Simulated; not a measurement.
# HfSn2Se6: a closer look at a trial structure, part 3 of 3

The task, for HfSn2Se6: see whether it has a gap, which orbitals make up the states near it and how charge is shared, tighten the relaxation and test it by its phonons.

DFT PBE, scalar-relativistic, plane waves, PAW. The steps go on from the part before.

**5. Changed: xc_grid 4, ecutrho_ratio 9, xc pbesol, ecutwfc left out**

input.yaml

```yaml
crystal:
  lattice:
    - [3.837916162, -2.89e-08, 0.0]
    - [-1.9189580559, 3.3237329083, 0.0]
    - [0.0, 0.0, 21.1695613794]
  atoms:
    - { symbol: Hf, position: [0.0, 0.0, 0.0] }
    - { symbol: Sn, position: [0.0, 0.0, 0.3326780524] }
    - { symbol: Sn, position: [0.0, 0.0, 0.6673219476] }
    - { symbol: Se, position: [0.3333333333, 0.6666666667, 0.0730923051] }
    - { symbol: Se, position: [0.3333333333, 0.6666666667, 0.4085143409] }
    - { symbol: Se, position: [0.3333333333, 0.6666666667, 0.7431558831] }
    - { symbol: Se, position: [0.6666666667, 0.3333333333, 0.2568441169] }
    - { symbol: Se, position: [0.6666666667, 0.3333333333, 0.5914856591] }
    - { symbol: Se, position: [0.6666666667, 0.3333333333, 0.9269076949] }
basis:
  xc_grid: 4
  ecutrho_ratio: 9
kpoints:
  mp_grid: { grid: [12, 12, 2] }
hamiltonian:
  xc: pbesol
scf:
  occupations: { method: fixed }
output:
  forces: true
  eigenvalues: true
  stress: true
```

Command:

```console
$ dft run input.yaml --threads 4 --pin off --max-ram 8192MiB --backend cpu --events-out ev --progress --plain --runs-dir out
```

Standard output, shortened:

```text
Warning: RAYON_NUM_THREADS=4 ignored (pool sized by the plan → 4); use --threads N
[...]
Pseudopotentials: kind: paw
Pseudopotential: Hf, paw, valence charge 26, recommended cutoff 420 eV (normal), Hf.paw
Pseudopotential: Sn, paw, valence charge 14, recommended cutoff 420 eV (normal), Sn.paw
Pseudopotential: Se, paw, valence charge 16, recommended cutoff 420 eV (normal), Se.paw
Functional definition: PBEsol
[...]
Crystal: 9 atoms, lattice volume = 270.043 Å³
[...]
  atom   5  Se    -0.00000000     0.00000000    -0.24290272
  atom   6  Se    -0.00000000     0.00000000    -0.24528636
  atom   7  Se     0.00000000    -0.00000000     0.24528636
  atom   8  Se     0.00000000    -0.00000000     0.24290272
[...]
--- Stress (GPa, compression-positive) ---
       -2.604832      -0.000000       0.000000
       -0.000000      -2.604832      -0.000000
       -0.000000      -0.000000      -1.930752
  P = ⅓ Tr σ = -2.3801 GPa (-23.801 kbar)
--- Band table (eV; the first three rows and the last of 38) ---
[...]
```

It took 16 s on 4 threads of Arm Neoverse V2, shared host; peak memory 2.1 GiB.

```csv
run,ending,energy change,pressure (GPa),gap (eV),force (eV/Å),cycles,time
step 4,converged,-,0.0,0.45,0.00,56,1.7 min
variant,converged,not comparable,-2.4,0.38,0.29,9,16 s
```

Total energies don't compare across a change of functional; the pressure goes from 0.0 to -2.4 GPa, the gap on the mesh goes from 0.45 to 0.38 eV and the largest force goes from 0.00 to 0.29 eV/Å. The numerical grids changed too.

**6. Phonon dispersion**

input.yaml

```yaml
crystal:
  lattice:
    - [3.837916162, -2.89e-08, 0.0]
    - [-1.9189580559, 3.3237329083, 0.0]
    - [0.0, 0.0, 21.1695613794]
  atoms:
    - { symbol: Hf, position: [0.0, 0.0, 0.0] }
    - { symbol: Sn, position: [0.0, 0.0, 0.3326780524] }
    - { symbol: Sn, position: [0.0, 0.0, 0.6673219476] }
    - { symbol: Se, position: [0.3333333333, 0.6666666667, 0.0730923051] }
    - { symbol: Se, position: [0.3333333333, 0.6666666667, 0.4085143409] }
    - { symbol: Se, position: [0.3333333333, 0.6666666667, 0.7431558831] }
    - { symbol: Se, position: [0.6666666667, 0.3333333333, 0.2568441169] }
    - { symbol: Se, position: [0.6666666667, 0.3333333333, 0.5914856591] }
    - { symbol: Se, position: [0.6666666667, 0.3333333333, 0.9269076949] }
basis:
  ecutwfc: 420
kpoints:
  mp_grid: { grid: [12, 12, 2] }
hamiltonian:
  xc: pbe
scf:
  occupations: { method: fixed }
output:
  eigenvalues: true
phonons:
  method: dfpt
  dielectric: true
  rigid_motions: translations
  eigenvectors: true
  qmesh: [2, 2, 1]
  temperatures: { t_max: 1000, t_step: 100 }
  qpath:
    path:
      - [[0.0, 0.0, 0.0], [0.5, 0.0, 0.0], [0.33333333, 0.33333333, 0.0], [0.0, 0.0, 0.0], [0.0, 0.0, 0.5], [0.5, 0.0, 0.5], [0.33333333, 0.33333333, 0.5], [0.0, 0.0, 0.5]]
      - [[0.5, 0.0, 0.5], [0.5, 0.0, 0.0]]
      - [[0.33333333, 0.33333333, 0.5], [0.33333333, 0.33333333, 0.0]]
    npoints: 8
```

Command:

```console
$ dft run input.yaml --threads 4 --pin off --max-ram 8192MiB --backend cpu --events-out ev --progress --plain --runs-dir out
```

Standard output:

```text
Warning: phonons: the dynamical matrix that this run interpolates holds no multipole term above the dipole-dipole one, and a site of this crystal is no centre of inversion, so its interpolated transverse optical and acoustic branches and sound speeds can stay off near Gamma, and the density of states and the thermodynamics with them. What a run solves at a wave vector of phonons.qpoints, Gamma apart, where the deck admits one, is free of this, and under fd what a larger phonons.supercell samples
Warning: RAYON_NUM_THREADS=4 ignored (pool sized by the plan → 4); use --threads N
[... 10 set-up lines as earlier in the session ...]
Crystal: 9 atoms, lattice volume = 270.043 Å³
Basis set: ecut = 420 eV, 5231 PW (Γ), exchange–correlation on 54×54×288 points (8 copies of the dense FFT grid, shifted against one another)
Bands: 90, of which v1, the nominal top of the filled ones, is band 75 counted from 1 (74 counted from 0)
[... 1 set-up line as earlier in the session ...]
k-points: 86 of 288 (irreducible under 2 space group operations, time reversal used)
[... 10 set-up lines as earlier in the session ...]
SCF iter   1: F=—  HF=-60590.313531 eV  |F-HF|=—  |Δ(HF+E_count)|=         —  Δρ=1.39e-3  dr2=1.23e-2  ethr=1.77e-3  ⟨swp⟩=5.0  Hψ=23068  notcnv=0  defer=1042
preconditioner: auto → Resta (q_TF=auto, 2.474 Å⁻¹)  ε∞=3.0  [insulator: Δε(μ)=0.571 eV  Ē_g=14.404 eV  n_scr=82 (ndim 8)  ℏωp=20.5 eV  f_vac=0.212  ε∞_Penn≈3.0]
SCF iter   2: F=—  HF=-60590.312731 eV  |F-HF|=—  |Δ(HF+E_count)|=   8.00e-4  Δρ=8.40e-4  dr2=2.85e-3  ethr=8.18e-6  ⟨swp⟩=2.1  Hψ=11494  notcnv=0  defer=1106
SCF iter   3: F=—  HF=-60590.313225 eV  |F-HF|=—  |Δ(HF+E_count)|=   4.94e-4  Δρ=4.75e-4  dr2=2.24e-3  ethr=1.90e-6  ⟨swp⟩=2.0  Hψ=8249  notcnv=0  defer=1077
SCF iter   4: F=—  HF=-60590.313259 eV  |F-HF|=—  |Δ(HF+E_count)|=   3.39e-5  Δρ=2.14e-4  dr2=1.93e-4  ethr=1.49e-6  ⟨swp⟩=2.0  Hψ=7966  notcnv=0  defer=933
SCF iter   5: F=—  HF=-60590.313352 eV  |F-HF|=—  |Δ(HF+E_count)|=   9.30e-5  Δρ=5.28e-5  dr2=1.88e-5  ethr=1.29e-7  ⟨swp⟩=2.0  Hψ=8946  notcnv=0  defer=869
SCF iter   6: F=—  HF=-60590.313364 eV  |F-HF|=—  |Δ(HF+E_count)|=   1.18e-5  Δρ=3.19e-5  dr2=5.85e-6  ethr=1.26e-8  ⟨swp⟩=2.0  Hψ=13354  notcnv=0  defer=836
SCF iter   7: F=—  HF=-60590.313465 eV  |F-HF|=—  |Δ(HF+E_count)|=   1.01e-4  Δρ=1.11e-5  dr2=4.87e-7  ethr=3.90e-9  ⟨swp⟩=2.0  Hψ=13346  notcnv=0  defer=836
SCF iter   8: F=—  HF=-60590.313465 eV  |F-HF|=—  |Δ(HF+E_count)|=   1.25e-7  Δρ=4.78e-6  dr2=6.15e-8  ethr=3.25e-10  ⟨swp⟩=2.0  Hψ=13354  notcnv=0  defer=836
SCF iter   9: F=—  HF=-60590.313465 eV  |F-HF|=—  |Δ(HF+E_count)|=   1.34e-7  Δρ=1.44e-6  dr2=7.77e-9  ethr=4.10e-11  ⟨swp⟩=2.0  Hψ=13354  notcnv=0  defer=836
SCF iter  10: F=—  HF=-60590.313465 eV  |F-HF|=—  |Δ(HF+E_count)|=   2.31e-9  Δρ=5.84e-7  dr2=1.37e-9  ethr=5.18e-12  ⟨swp⟩=2.0  Hψ=13354  notcnv=0  defer=836
SCF iter  11: F=—  HF=-60590.313465 eV  |F-HF|=—  |Δ(HF+E_count)|=   1.80e-9  Δρ=2.45e-7  dr2=2.25e-10  ethr=1.00e-12  ⟨swp⟩=2.0  Hψ=13268  notcnv=0  defer=836
SCF iter  12: F=-60590.313465 eV  HF=-60590.313465 eV  |F-HF|=6.55e-11  |Δ(HF+E_count)|=  5.24e-10  Δρ=9.55e-8  dr2=4.04e-11  ethr=1.00e-12  ⟨swp⟩=13.4  Hψ=48902  notcnv=0
SCF 1 converged in 12 iterations: F = -60590.313465 eV  dr2 = 4.04e-11
DFPT response loops at Γ: preconditioner auto → none (the input reference at scf.mixing.eps_inf says where Resta's filter doesn't serve); β = 0.50; Broyden in place of MSR1
the run's response loops start from zero, take more passes and end by a threshold: the memory limit or budget leaves too little room for the subspace of the ground state's own states beside the solves, or none could be made (phonons.method)
```

Wall time 42 min (4 threads of Arm Neoverse V2, shared host).

Time ran out before the run ended; nothing from it is used below.

**7. Zone-centre modes**

input.yaml, as its differences from that of step 6:

```diff
@@ -30,9 +30 @@
   eigenvectors: true
-  qmesh: [2, 2, 1]
-  temperatures: { t_max: 1000, t_step: 100 }
-  qpath:
-    path:
-      - [[0.0, 0.0, 0.0], [0.5, 0.0, 0.0], [0.33333333, 0.33333333, 0.0], [0.0, 0.0, 0.0], [0.0, 0.0, 0.5], [0.5, 0.0, 0.5], [0.33333333, 0.33333333, 0.5], [0.0, 0.0, 0.5]]
-      - [[0.5, 0.0, 0.5], [0.5, 0.0, 0.0]]
-      - [[0.33333333, 0.33333333, 0.5], [0.33333333, 0.33333333, 0.0]]
-    npoints: 8
```

Command:

```console
$ dft run input.yaml --threads 4 --pin off --max-ram 8192MiB --backend cpu --events-out ev --progress --plain --runs-dir out
```

Standard output:

```text
Warning: RAYON_NUM_THREADS=4 ignored (pool sized by the plan → 4); use --threads N
[... 10 set-up lines as earlier in the session ...]
Crystal: 9 atoms, lattice volume = 270.043 Å³
Basis set: ecut = 420 eV, 5231 PW (Γ), exchange–correlation on 54×54×288 points (8 copies of the dense FFT grid, shifted against one another)
Bands: 90, of which v1, the nominal top of the filled ones, is band 75 counted from 1 (74 counted from 0)
[... 1 set-up line as earlier in the session ...]
k-points: 86 of 288 (irreducible under 2 space group operations, time reversal used)
[... 10 set-up lines as earlier in the session ...]
SCF iter   1: F=—  HF=-60590.313531 eV  |F-HF|=—  |Δ(HF+E_count)|=         —  Δρ=1.39e-3  dr2=1.23e-2  ethr=1.77e-3  ⟨swp⟩=5.0  Hψ=23068  notcnv=0  defer=1042
preconditioner: auto → Resta (q_TF=auto, 2.474 Å⁻¹)  ε∞=3.0  [insulator: Δε(μ)=0.571 eV  Ē_g=14.404 eV  n_scr=82 (ndim 8)  ℏωp=20.5 eV  f_vac=0.212  ε∞_Penn≈3.0]
SCF iter   2: F=—  HF=-60590.312731 eV  |F-HF|=—  |Δ(HF+E_count)|=   8.00e-4  Δρ=8.40e-4  dr2=2.85e-3  ethr=8.18e-6  ⟨swp⟩=2.1  Hψ=11494  notcnv=0  defer=1106
SCF iter   3: F=—  HF=-60590.313225 eV  |F-HF|=—  |Δ(HF+E_count)|=   4.94e-4  Δρ=4.75e-4  dr2=2.24e-3  ethr=1.90e-6  ⟨swp⟩=2.0  Hψ=8249  notcnv=0  defer=1077
SCF iter   4: F=—  HF=-60590.313259 eV  |F-HF|=—  |Δ(HF+E_count)|=   3.39e-5  Δρ=2.14e-4  dr2=1.93e-4  ethr=1.49e-6  ⟨swp⟩=2.0  Hψ=7966  notcnv=0  defer=933
SCF iter   5: F=—  HF=-60590.313352 eV  |F-HF|=—  |Δ(HF+E_count)|=   9.30e-5  Δρ=5.28e-5  dr2=1.88e-5  ethr=1.29e-7  ⟨swp⟩=2.0  Hψ=8946  notcnv=0  defer=869
SCF iter   6: F=—  HF=-60590.313364 eV  |F-HF|=—  |Δ(HF+E_count)|=   1.18e-5  Δρ=3.19e-5  dr2=5.85e-6  ethr=1.26e-8  ⟨swp⟩=2.0  Hψ=13354  notcnv=0  defer=836
SCF iter   7: F=—  HF=-60590.313465 eV  |F-HF|=—  |Δ(HF+E_count)|=   1.01e-4  Δρ=1.11e-5  dr2=4.87e-7  ethr=3.90e-9  ⟨swp⟩=2.0  Hψ=13346  notcnv=0  defer=836
SCF iter   8: F=—  HF=-60590.313465 eV  |F-HF|=—  |Δ(HF+E_count)|=   1.25e-7  Δρ=4.78e-6  dr2=6.15e-8  ethr=3.25e-10  ⟨swp⟩=2.0  Hψ=13354  notcnv=0  defer=836
SCF iter   9: F=—  HF=-60590.313465 eV  |F-HF|=—  |Δ(HF+E_count)|=   1.34e-7  Δρ=1.44e-6  dr2=7.77e-9  ethr=4.10e-11  ⟨swp⟩=2.0  Hψ=13354  notcnv=0  defer=836
SCF iter  10: F=—  HF=-60590.313465 eV  |F-HF|=—  |Δ(HF+E_count)|=   2.31e-9  Δρ=5.84e-7  dr2=1.37e-9  ethr=5.18e-12  ⟨swp⟩=2.0  Hψ=13354  notcnv=0  defer=836
SCF iter  11: F=—  HF=-60590.313465 eV  |F-HF|=—  |Δ(HF+E_count)|=   1.80e-9  Δρ=2.45e-7  dr2=2.25e-10  ethr=1.00e-12  ⟨swp⟩=2.0  Hψ=13268  notcnv=0  defer=836
SCF iter  12: F=-60590.313465 eV  HF=-60590.313465 eV  |F-HF|=6.55e-11  |Δ(HF+E_count)|=  5.24e-10  Δρ=9.55e-8  dr2=4.04e-11  ethr=1.00e-12  ⟨swp⟩=13.4  Hψ=48902  notcnv=0
SCF 1 converged in 12 iterations: F = -60590.313465 eV  dr2 = 4.04e-11
DFPT response loops at Γ: preconditioner auto → none (the input reference at scf.mixing.eps_inf says where Resta's filter doesn't serve); β = 0.50; Broyden in place of MSR1
the run's response loops start from zero, take more passes and end by a threshold: the memory limit or budget leaves too little room for the subspace of the ground state's own states beside the solves, or none could be made (phonons.method)
```

Run time: 14 min. Hardware: 4 threads of Arm Neoverse V2, shared host.

It was stopped at the time limit.

**8. Results**

The summary covers parts 1 to 3.

| quantity | value |
| --- | --- |
| gap | 0.45 eV, indirect on the path |
| Bader charges | Hf +1.99, Sn +1.24, Se -1.00 to -0.62 e |

What this shows: The gap is 0.45 eV, with the valence top at Γ and the conduction bottom at L on the path. Of the projected weight, the top eV of the valence band is Se 4p (96 %), and the lowest eV of the conduction band Se 4p (49 %) and Hf 5d (24 %). Bader charges reach 2.0 e, yet ELF peaks on the Se–Hf line (0.81): the bond is polar, with a covalent part. Spin-orbit coupling is left out, which matters for the bands of Hf. Layers here are held mostly by dispersion, which this level lacks, so their spacing and the stiffness across them are unreliable there.
